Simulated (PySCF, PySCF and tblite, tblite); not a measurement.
# C7H7Br: telling isomers apart by computed NMR, part 2 of 2

PySCF and tblite. Atoms count from 0.

## (10) GFN2-xTB relaxation, isomer C, conformer 1

The job: settings as JSON, then the geometry in Å.

```
{"job": {"xc": "GFN2-xTB", "basis": "xTB", "kind": "relax"}, "charge": 0, "multiplicity": 1}
C     -2.259400     0.139500    -0.074500
C     -0.777600     0.046800    -0.011800
C      0.008800     1.168200     0.302000
C      1.392500     1.094800     0.326300
C      2.017900    -0.128200     0.067000
Br     3.900400    -0.242700     0.104400
C      1.265400    -1.251500    -0.258900
C     -0.122700    -1.163400    -0.286500
H     -2.731600    -0.813400     0.196700
H     -2.580700     0.413600    -1.083200
H     -2.645800     0.895400     0.624000
H     -0.484200     2.122300     0.509400
H      1.972700     1.972600     0.585000
H      1.753000    -2.202700    -0.479100
H     -0.713100    -2.043500    -0.542700
```

The program printed:

```text
step      E/eV     max force
  0    -615.82234    0.924
  1    -615.84791    0.296
  2    -615.85618    0.217
  3    -615.86001    0.131
  4    -615.86115    0.097
  5    -615.86179    0.059
  6    -615.86199    0.030
  7    -615.86199    0.030
  8    -615.86206    0.026
  9    -615.86215    0.022
 10    -615.86219    0.020
 11    -615.86224    0.015
 12    -615.86228    0.014
 13    -615.86230    0.011
 14    -615.86232    0.009
 15    -615.86232    0.006
 16    -615.86233    0.005
 17    -615.86233    0.006
 18    -615.86234    0.005
 19    -615.86234    0.005
 20    -615.86234    0.003
```

The energy fell by 0.040 eV, and the atoms moved 0.02 Å (root mean square).

## (11) Shieldings, isomer C, conformer 1: WP04/pcSseg-1 in water

The job: settings as JSON, then the geometry in Å.

```
{"job": {"xc": "WP04", "basis": "pcSseg-1", "solvent": "water", "kind": "nmr", "pop": false}, "charge": 0, "multiplicity": 1}
C     -2.262102     0.139894    -0.067905
C     -0.768751     0.045504    -0.012414
C      0.002505     1.160028     0.296439
C      1.382903     1.085317     0.333003
C      1.998193    -0.122368     0.055400
Br     3.902310    -0.239312     0.108002
C      1.255974    -1.247282    -0.257424
C     -0.123386    -1.154290    -0.288803
H     -2.720370    -0.813387     0.184343
H     -2.579247     0.410424    -1.075645
H     -2.628729     0.901641     0.615941
H     -0.481196     2.101171     0.513698
H      1.974530     1.954596     0.576342
H      1.749209    -2.183078    -0.471705
H     -0.706258    -2.030869    -0.531182
```

The program printed:

```text
coarse grid: 60896 points
cycle   1  E = -2864.2425942733  dE = -6.391e-02  |g| = 6.801e-01  |ddm| = 4.113e+00
cycle   2  E = -2864.2237190663  dE =  1.888e-02  |g| = 6.327e-01  |ddm| = 1.280e+00
cycle   3  E = -2864.3264575351  dE = -1.027e-01  |g| = 1.530e-01  |ddm| = 7.408e-01
cycle   4  E = -2864.3299829988  dE = -3.525e-03  |g| = 1.059e-01  |ddm| = 2.386e-01
cycle   5  E = -2864.3329348531  dE = -2.952e-03  |g| = 1.659e-02  |ddm| = 1.026e-01
cycle   6  E = -2864.3329880869  dE = -5.323e-05  |g| = 3.484e-03  |ddm| = 2.109e-02
cycle   7  E = -2864.3329894478  dE = -1.361e-06  |g| = 8.526e-04  |ddm| = 3.011e-03
final grid: 129136 points
cycle   8  E = -2864.3329680322  dE =  5.518e-08  |g| = 1.165e-03  |ddm| = 3.566e-03
cycle   9  E = -2864.3329676745  dE =  3.577e-07  |g| = 1.706e-03  |ddm| = 2.070e-03
cycle  10  E = -2864.3329683408  dE = -6.663e-07  |g| = 1.309e-04  |ddm| = 1.167e-03
cycle  11  E = -2864.3329683444  dE = -3.610e-09  |g| = 1.355e-05  |ddm| = 1.238e-04
cycle  12  E = -2864.3329683444  dE = -4.457e-11  |g| = 7.912e-06  |ddm| = 2.557e-05
converged SCF energy = -2864.3329683444

GIAO shielding tensors (ppm)
atom      isotropic    diamagn.    paramagn.     s11        s22        s33       span
  0 C      151.586     246.411     -94.825    134.021    144.895    175.843     41.822
  1 C       28.949     260.542    -231.593    -71.504     -6.838    165.189    236.693
  2 C       39.057     253.157    -214.100    -64.569     31.336    150.405    214.974
  3 C       37.754     250.558    -212.804    -64.136     33.933    143.466    207.601
  4 C       32.168     257.380    -225.212    -56.434     50.811    102.126    158.560
  5 Br    1934.816    3127.910   -1193.093   1394.580   1459.365   2950.504   1555.924
  6 C       37.758     250.568    -212.810    -64.140     33.954    143.462    207.601
  7 C       39.020     253.162    -214.142    -64.625     31.317    150.368    214.993
  8 H       29.589      29.039       0.551     24.808     29.123     34.837     10.030
  9 H       29.314      28.244       1.069     26.379     26.459     35.103      8.724
 10 H       29.592      29.038       0.554     24.812     29.121     34.843     10.031
 11 H       24.594      33.000      -8.406     20.835     24.179     28.768      7.933
 12 H       24.498      30.669      -6.171     19.713     23.379     30.402     10.689
 13 H       24.498      30.672      -6.174     19.715     23.379     30.401     10.686
 14 H       24.594      33.006      -8.412     20.833     24.174     28.775      7.942
```

It took 24 s on 1 thread of Arm Neoverse V2, shared host.

In short: HOMO -8.06 eV, LUMO -2.49 eV; dipole 3.00 D.

## (12) Single-point energy, isomer C, conformer 1: B3LYP/def2-SVP in water

The job, as its differences from that of step 11:

```diff
@@ -1,2 +1,2 @@
-{"job": {"xc": "WP04", "basis": "pcSseg-1", "solvent": "water", "kind": "nmr", "pop": false}, "charge": 0, "multiplicity": 1}
+{"job": {"xc": "B3LYP", "basis": "def2-SVP", "solvent": "water", "kind": "sp"}, "charge": 0, "multiplicity": 1}
 C     -2.262102     0.139894    -0.067905
```

The program printed:

```text
coarse grid: 60896 points
cycle   1  E = -2844.6026305910  dE =  1.058e-01  |g| = 3.840e-01  |ddm| = 5.042e+00
cycle   2  E = -2844.5936351014  dE =  8.995e-03  |g| = 4.288e-01  |ddm| = 9.655e-01
cycle   3  E = -2844.6415070060  dE = -4.787e-02  |g| = 8.642e-02  |ddm| = 5.396e-01
cycle   4  E = -2844.6432377810  dE = -1.731e-03  |g| = 3.745e-02  |ddm| = 1.351e-01
cycle   5  E = -2844.6436170828  dE = -3.793e-04  |g| = 6.359e-03  |ddm| = 4.553e-02
cycle   6  E = -2844.6436267868  dE = -9.704e-06  |g| = 2.390e-03  |ddm| = 1.170e-02
final grid: 129136 points
cycle   7  E = -2844.6436126038  dE =  7.094e-07  |g| = 2.789e-03  |ddm| = 5.100e-03
cycle   8  E = -2844.6436106415  dE =  1.962e-06  |g| = 3.832e-03  |ddm| = 6.421e-03
cycle   9  E = -2844.6436142710  dE = -3.630e-06  |g| = 4.872e-04  |ddm| = 4.078e-03
cycle  10  E = -2844.6436143260  dE = -5.501e-08  |g| = 1.045e-04  |ddm| = 5.657e-04
cycle  11  E = -2844.6436143286  dE = -2.580e-09  |g| = 8.650e-06  |ddm| = 1.010e-04
cycle  12  E = -2844.6436143286  dE = -2.365e-11  |g| = 2.575e-06  |ddm| = 1.164e-05
converged SCF energy = -2844.6436143286
```

Wall time 9.8 s (1 thread of Arm Neoverse V2, shared host).

Key values: HOMO -6.55 eV, LUMO -0.45 eV; dipole 2.85 D.

## (13) The ensemble, isomer C: properties at WP04/pcSseg-1 in water

The job: settings as JSON, then the geometry in Å.

```
{"job": {"study": "conf", "smiles": "Cc1ccc(Br)cc1", "search": {"seed": 594, "n_embed": 45, "ff_keep": 10, "window": 2.5, "nmax": 4, "temps": [250, 298.15, 350], "t_ref": 298.15, "order": 0.0005}, "level": {"nmr": {"xc": "WP04", "basis": "pcSseg-1", "solvent": "water"}, "sp": {"xc": "B3LYP", "basis": "def2-SVP", "solvent": "water"}}, "kind": "conf"}, "charge": 0, "multiplicity": 1}
C     -2.262102     0.139894    -0.067905
C     -0.768751     0.045504    -0.012414
C      0.002505     1.160028     0.296439
C      1.382903     1.085317     0.333003
C      1.998193    -0.122368     0.055400
Br     3.902310    -0.239312     0.108002
C      1.255974    -1.247282    -0.257424
C     -0.123386    -1.154290    -0.288803
H     -2.720370    -0.813387     0.184343
H     -2.579247     0.410424    -1.075645
H     -2.628729     0.901641     0.615941
H     -0.481196     2.101171     0.513698
H      1.974530     1.954596     0.576342
H      1.749209    -2.183078    -0.471705
H     -0.706258    -2.030869    -0.531182
```

The program printed:

```text
conformer  sym    E(xTB)   E(DFT)   G(298.15 K)  weight  dipole/D
    1     Cs      0.000    0.000    0.000   1.0000    2.847

mean shielding (ppm) by class
class atoms           250 K   298.15 K      350 K
  0 C  0            151.586    151.586    151.586
  1 C  1             28.949     28.949     28.949
  2 C  2,7           39.039     39.039     39.039
  3 C  3,6           37.756     37.756     37.756
  4 C  4             32.168     32.168     32.168
  5 Br 5           1934.816   1934.816   1934.816
  6 H  8,9,10        29.498     29.498     29.498
  7 H  11,14         24.594     24.594     24.594
  8 H  12,13         24.498     24.498     24.498
```

The search (ETKDG and KDG, MMFF94s, GFN2-xTB) embedded 45 structures, kept 1 distinct ones after the force field and 1 after xTB; 1 was carried on (window 2.5 kcal/mol at the search's own energies). Energies: B3LYP/def2-SVP in water with D3(BJ).

Conformer by conformer (298 K):

```
no.  group  mirror pair  ΔE xTB  ΔE DFT    ΔG  weight (%)  μ (D)     A, B, C (GHz)
  1     Cs           no    0.00    0.00  0.00       100.0   2.85  5.58, 0.64, 0.58
```

Energies in kcal/mol. ΔG holds xTB vibrations and rotation, symmetry numbers and mirror pairs.

Shifts against references run at the same level (1H TMS 31.98, 13C TMS 176.0 ppm of shielding), by class of atoms, at 298 K:

| atoms | environment | average |
| --- | --- | --- |
| C1 | substituted aromatic carbon | 147.0 |
| C4 | aromatic carbon bearing bromine | 143.8 |
| C3, C6 | aromatic CH | 138.2 |
| C2, C7 | aromatic CH | 136.9 |
| C0 | methyl carbon on an aromatic ring | 24.4 |
| H12, H13 | hydrogen on an aromatic CH | 7.48 |
| H11, H14 | hydrogen on an aromatic CH | 7.38 |
| H8, H9, H10 | hydrogen on a methyl carbon on an aromatic ring | 2.48 |
| Br5 | bromine bonded to C | 1935 (σ) |

Effective distances for nuclear Overhauser effects, ⟨r⁻⁶⟩^(−1/6) over all pairs of two classes (Å): H11···H12 2.76; H8···H11 2.82.

## (14) Shieldings, isomer B, conformer 1: HF/pcSseg-1 in acetonitrile

The job: settings as JSON, then the geometry in Å.

```
{"job": {"xc": "HF", "basis": "pcSseg-1", "solvent": "acetonitrile", "kind": "nmr", "pop": false}, "charge": 0, "multiplicity": 1}
C     -2.213509     0.367132     0.097200
C     -0.736731     0.085626     0.034216
C     -0.270416    -1.178559    -0.318130
C      1.092775    -1.426750    -0.392394
C      2.006387    -0.419293    -0.118193
C      1.540668     0.839157     0.231066
Br     2.784967     2.235850     0.611565
C      0.180883     1.095986     0.308309
H     -2.566501     0.713842    -0.876862
H     -2.769224    -0.533735     0.358382
H     -2.430675     1.142465     0.832205
H     -0.976188    -1.973461    -0.533549
H      1.448417    -2.414068    -0.665586
H      3.070436    -0.610899    -0.174439
H     -0.165705     2.084697     0.584299
```

The program printed:

```text
final grid: 129136 points
cycle   1  E = -2841.1229257324  dE =  1.028e+00  |g| = 6.225e-01  |ddm| = 3.858e+00
cycle   2  E = -2841.2119974453  dE = -8.907e-02  |g| = 2.437e-01  |ddm| = 8.349e-01
cycle   3  E = -2841.2253750355  dE = -1.338e-02  |g| = 8.385e-02  |ddm| = 3.589e-01
cycle   4  E = -2841.2277657251  dE = -2.391e-03  |g| = 2.726e-02  |ddm| = 1.421e-01
cycle   5  E = -2841.2279758884  dE = -2.102e-04  |g| = 5.548e-03  |ddm| = 3.953e-02
cycle   6  E = -2841.2279940717  dE = -1.818e-05  |g| = 2.119e-03  |ddm| = 1.317e-02
cycle   7  E = -2841.2279976012  dE = -3.529e-06  |g| = 7.735e-04  |ddm| = 6.257e-03
cycle   8  E = -2841.2279980411  dE = -4.399e-07  |g| = 2.991e-04  |ddm| = 2.029e-03
cycle   9  E = -2841.2279981258  dE = -8.476e-08  |g| = 1.325e-04  |ddm| = 7.567e-04
cycle  10  E = -2841.2279981492  dE = -2.343e-08  |g| = 6.431e-05  |ddm| = 3.963e-04
cycle  11  E = -2841.2279981546  dE = -5.384e-09  |g| = 2.709e-05  |ddm| = 1.939e-04
cycle  12  E = -2841.2279981557  dE = -1.076e-09  |g| = 7.985e-06  |ddm| = 1.079e-04
cycle  13  E = -2841.2279981558  dE = -6.185e-11  |g| = 3.208e-06  |ddm| = 2.792e-05
converged SCF energy = -2841.2279981558

GIAO shielding tensors (ppm)
atom      isotropic    diamagn.    paramagn.     s11        s22        s33       span
  0 C      171.568     240.418     -68.850    152.492    167.981    194.231     41.740
  1 C       43.450     260.931    -217.481    -66.882     12.539    184.692    251.574
  2 C       55.384     252.070    -196.686    -58.195     47.170    177.176    235.371
  3 C       54.246     255.251    -201.005    -63.850     42.816    183.771    247.620
  4 C       56.225     249.823    -193.598    -50.260     51.345    167.589    217.849
  5 C       51.540     254.974    -203.434    -61.388     77.589    138.420    199.807
  6 Br    2280.128    3120.981    -840.853   1842.362   1967.209   3030.813   1188.451
  7 C       52.749     248.759    -196.010    -51.786     54.788    155.245    207.030
  8 H       29.165      27.405       1.761     25.538     26.125     35.833     10.296
  9 H       29.456      28.380       1.076     23.843     28.540     35.985     12.142
 10 H       29.480      28.309       1.171     23.673     29.310     35.457     11.785
 11 H       24.147      32.094      -7.948     19.932     24.604     27.905      7.973
 12 H       24.097      29.995      -5.897     20.011     25.593     26.688      6.677
 13 H       24.271      30.058      -5.786     18.628     24.185     30.001     11.374
 14 H       24.101      31.443      -7.342     18.064     22.705     31.532     13.468
```

It took 14 s on 1 thread of Arm Neoverse V2, shared host.

Key values: HOMO -9.08 eV, LUMO 3.07 eV; dipole 3.00 D.

## (15) The ensemble, isomer B: properties at HF/pcSseg-1 in acetonitrile

The job: settings as JSON, then the geometry in Å.

```
{"job": {"study": "conf", "smiles": "Cc1cccc(Br)c1", "search": {"seed": 594, "n_embed": 45, "ff_keep": 10, "window": 2.5, "nmax": 4, "temps": [250, 298.15, 350], "t_ref": 298.15, "order": 0.0005}, "level": {"nmr": {"xc": "HF", "basis": "pcSseg-1", "solvent": "acetonitrile"}, "alter": {"geometry": "GFN1-xTB"}, "change": "HF/pcSseg-1; solvent acetonitrile; GFN1-xTB geometries"}, "kind": "conf"}, "charge": 0, "multiplicity": 1}
C     -2.213509     0.367132     0.097200
C     -0.736731     0.085626     0.034216
C     -0.270416    -1.178559    -0.318130
C      1.092775    -1.426750    -0.392394
C      2.006387    -0.419293    -0.118193
C      1.540668     0.839157     0.231066
Br     2.784967     2.235850     0.611565
C      0.180883     1.095986     0.308309
H     -2.566501     0.713842    -0.876862
H     -2.769224    -0.533735     0.358382
H     -2.430675     1.142465     0.832205
H     -0.976188    -1.973461    -0.533549
H      1.448417    -2.414068    -0.665586
H      3.070436    -0.610899    -0.174439
H     -0.165705     2.084697     0.584299
```

The program printed:

```text
conformer  sym    E(xTB)   E(DFT)   G(298.15 K)  weight  dipole/D
    1     C1      0.000    0.000    0.000   1.0000    3.002

mean shielding (ppm) by class
class atoms           250 K   298.15 K      350 K
  0 C  0            171.568    171.568    171.568
  1 C  1              43.45      43.45      43.45
  2 C  2             55.384     55.384     55.384
  3 C  3             54.246     54.246     54.246
  4 C  4             56.225     56.225     56.225
  5 C  5              51.54      51.54      51.54
  6 Br 6           2280.128   2280.128   2280.128
  7 C  7             52.749     52.749     52.749
  8 H  8,9,10        29.367     29.367     29.367
  9 H  11            24.147     24.147     24.147
 10 H  12            24.097     24.097     24.097
 11 H  13            24.271     24.271     24.271
 12 H  14            24.101     24.101     24.101
```

Run time: 14 s. Hardware: 1 thread of Arm Neoverse V2, shared host. This counts the runs that the step sums up.

Against the first level, at 298 K (shieldings, ppm; largest changes first):

| atoms | WP04/pcSseg-1 in water | HF/pcSseg-1 in acetonitrile | change |
| --- | --- | --- | --- |
| Br6 | 1921 | 2280 | +360 |
| C5 | 28.8 | 51.5 | +22.7 |
| C0 | 151.1 | 171.6 | +20.5 |
| C1 | 26.8 | 43.5 | +16.7 |
| C7 | 37.1 | 52.7 | +15.6 |
| C4 | 40.6 | 56.2 | +15.6 |
| C2 | 41.0 | 55.4 | +14.4 |
| C3 | 40.0 | 54.2 | +14.3 |
| H11 | 24.65 | 24.15 | -0.51 |
| H12 | 24.56 | 24.10 | -0.46 |

Weights: from B3LYP/def2-SVP in water energies 1: 100 %; from HF/pcSseg-1 in acetonitrile energies 1: 100 % (with a dispersion term where the level has one and the same thermal terms, so they don't follow from the SCF energies alone).

## (16) Assigning the signals

The job: settings as JSON, then the geometry in Å.

```
{"job": {"study": "set", "relation": "regioisomers", "members": [{"smiles": "[CH3:1][c:2]1[cH:3][cH:4][cH:5][cH:6][c:7]1[Br:8]"}, {"smiles": "[CH3:1][c:2]1[cH:3][cH:4][cH:5][c:6]([Br:7])[cH:8]1"}, {"smiles": "[CH3:1][c:2]1[cH:3][cH:4][c:5]([Br:6])[cH:7][cH:8]1"}], "charge": 0, "search": {"seed": 594, "n_embed": 45, "ff_keep": 10, "window": 2.5, "nmax": 4, "temps": [250, 298.15, 350], "t_ref": 298.15, "order": 0.0005}, "level": {"nmr": {"xc": "WP04", "basis": "pcSseg-1", "solvent": "water"}, "sp": {"xc": "B3LYP", "basis": "def2-SVP", "solvent": "water"}}, "dp4": {"C": [2.0, 10], "H": [0.15, 10]}, "second_levels": [{"nmr": {"xc": "HF", "basis": "pcSseg-1", "solvent": "acetonitrile"}, "wide": true, "alter": {"geometry": "GFN1-xTB"}, "change": "HF/pcSseg-1; solvent acetonitrile; GFN1-xTB geometries"}], "kind": "set"}, "charge": 0, "multiplicity": 1}
C     -2.195014    -0.030820     0.017966
C     -0.700734    -0.047252     0.002664
C      0.009944    -1.238971    -0.074597
C      1.393695    -1.255430    -0.089016
C      2.102793    -0.068535    -0.026199
C      1.422057     1.133490     0.051461
C      0.039090     1.129726     0.064875
Br    -0.866185     2.809863     0.173521
H     -2.577741     0.546154    -0.824028
H     -2.560724     0.440573     0.930289
H     -2.593190    -1.040334    -0.038835
H     -0.537273    -2.169129    -0.123973
H      1.918001    -2.197134    -0.149662
H      3.181936    -0.072723    -0.037388
H      1.958931     2.068513     0.101011
```

The program printed:

```text
isomer  G rel   conformers  SMILES
A     0.035      1   Cc1ccccc1Br
B     0.000      1   Cc1cccc(Br)c1
C     0.104      1   Cc1ccc(Br)cc1

signals of isomer B at the second level: probabilities [0.0007, 0.01196, 0.98734]
```

The 3 candidates (regioisomers), with energies and dipoles from their ensembles above, at 298 K; shieldings at WP04/pcSseg-1 in water:

```csv
isomer,SMILES,conformers,ΔE,ΔG,μ rms (D)
A,Cc1ccccc1Br,1,0.00,0.04,1.90
B,Cc1cccc(Br)c1,1,0.51,0.00,2.60
C,Cc1ccc(Br)cc1,1,0.64,0.10,2.85
```

Energies in kcal/mol.

The signals of isomer B, computed at a second level (HF/pcSseg-1 in acetonitrile on GFN1-xTB geometries), stand in for a spectrum. The test takes 7 C values, 7 H values (hydrogens on carbon alone). Each candidate's shieldings are matched to them as sorted lists by a straight-line fit, or by a shift alone where signals are few or close (slope 1; a small slope inflates the errors), and the errors are weighed by Student-t tails (C: width 2.0 ppm, H: width 0.15 ppm).

| candidate | C slope | C mean error | C largest | H slope | H mean error | H largest | P(C) | P(H) | P(all) |
| --- | --- | --- | --- | --- | --- | --- | --- | --- | --- |
| A | 0.95 | 2.4 | 7.2 | 0.94 | 0.03 | 0.09 | 0.1 | 24.1 | 0.1 |
| B | 0.97 | 2.0 | 6.4 | 0.94 | 0.01 | 0.04 | 1.0 | 41.8 | 1.2 |
| C | 0.97 | 1.0 | 3.0 | 0.95 | 0.02 | 0.07 | 98.9 | 34.1 | 98.7 |

Errors in ppm, probabilities in per cent.

## (17) Summary of results

The summary covers parts 1 to 2.

```
                                                         quantity                                                 value
                                             conformers, isomer A  1; the first in weight is no. 1 (Cs), 100 % at 298 K
                                root-mean-square dipole, isomer A                                                1.90 D
           averaged 13C shifts, isomer A (WP04/pcSseg-1 in water)    149.6, 147.9, 139.0, 137.1, 134.4, 133.5, 26.8 ppm
            averaged 1H shifts, isomer A (WP04/pcSseg-1 in water)                      7.60, 7.50, 7.40, 7.36, 2.54 ppm
                                             conformers, isomer B  1; the first in weight is no. 1 (C1), 100 % at 298 K
                                root-mean-square dipole, isomer B                                                2.60 D
           averaged 13C shifts, isomer B (WP04/pcSseg-1 in water)    149.2, 147.2, 138.8, 136.0, 135.4, 135.0, 24.9 ppm
            averaged 1H shifts, isomer B (WP04/pcSseg-1 in water)                      7.46, 7.41, 7.38, 7.32, 2.51 ppm
                                             conformers, isomer C  1; the first in weight is no. 1 (Cs), 100 % at 298 K
                                root-mean-square dipole, isomer C                                                2.85 D
           averaged 13C shifts, isomer C (WP04/pcSseg-1 in water)                  147.0, 143.8, 138.2, 136.9, 24.4 ppm
            averaged 1H shifts, isomer C (WP04/pcSseg-1 in water)                                  7.48, 7.38, 2.48 ppm
                                            lowest in free energy           A, B, C, within 0.5 kcal/mol of one another
signals of B (HF/pcSseg-1 in acetonitrile on GFN1-xTB geometries)                                      best fit C, 99 %
```

What this shows: The search found one conformer for isomer A in the window, so the averages are its own values. Spin-orbit coupling is left out, which matters at and beside the heavy atoms. The search found one conformer for isomer B in the window, so the averages are its own values. The search found one conformer for isomer C in the window, so the averages are its own values. Between WP04/pcSseg-1 in water and HF/pcSseg-1 in acetonitrile, Br6 of isomer B changes most, by 360 ppm of raw shielding (the geometries differ too). The test prefers C (99 %) although the signals are those of B. The stand-in spectrum is computed, so it shares conformers and some errors with the candidates; a measured one would test harder.
